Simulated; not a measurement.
# LaPd: the cost of one run

Program: an electronic-structure code. Level of theory: DFT PBE, scalar-relativistic, plane waves, PAW. These are calculated values, not measurements.

1 further run of the same task is left out (it didn't finish).

## 1. Starting point

Symmetry: P6/mmm, No. 191, hexagonal system. Conventional cell: a = 3.408 Å, b = 3.408 Å, c = 2.996 Å, α = 90.00°, β = 90.00°, γ = 120.00°. La (site symmetry 6/mmm) is surrounded by 2 Pd at 1.50 Å. Pd (site symmetry 6/mmm) is surrounded by 2 La at 1.50 Å.

As a file:

```
La Pd
1.0
     3.40763    0.00000    0.00000
    -1.70382    2.95110    0.00000
     0.00000    0.00000    2.99572
La Pd
1 1
Direct
  0.00000 0.00000 0.50000
  0.00000 0.00000 0.00000
```

The cell is invented: random cell by space group and Wyckoff sites (P6/mmm, No. 191). Its size is a rough estimate.

## 2. A first look at the guess

Input file input.yaml:

```yaml
crystal:
  lattice:
    - [3.40763261, 0.0, 0.0]
    - [-1.7038163, 2.95109641, 0.0]
    - [0.0, 0.0, 2.99571941]
  atoms:
    - { symbol: La, position: [0.0, 0.0, 0.5] }
    - { symbol: Pd, position: [0.0, 0.0, 0.0] }
basis:
  ecutwfc: 420
kpoints:
  mp_grid: { grid: [6, 6, 6] }
hamiltonian:
  xc: pbe
scf:
  occupations: { method: gaussian, width: 0.1 }
  lower_state_search: "off"
output:
  forces: true
  stress: true
  eigenvalues: true
```

Started as:

```
> dft run input.yaml --threads 1 --pin off --max-ram 2048MiB --backend cpu --events-out ev --progress --plain --runs-dir out
```

**Question.** How long does this run take on 1 thread of Arm Neoverse V1, shared host, and how much memory does it need?

About 3.9 s, with a peak of 0.3 GiB.
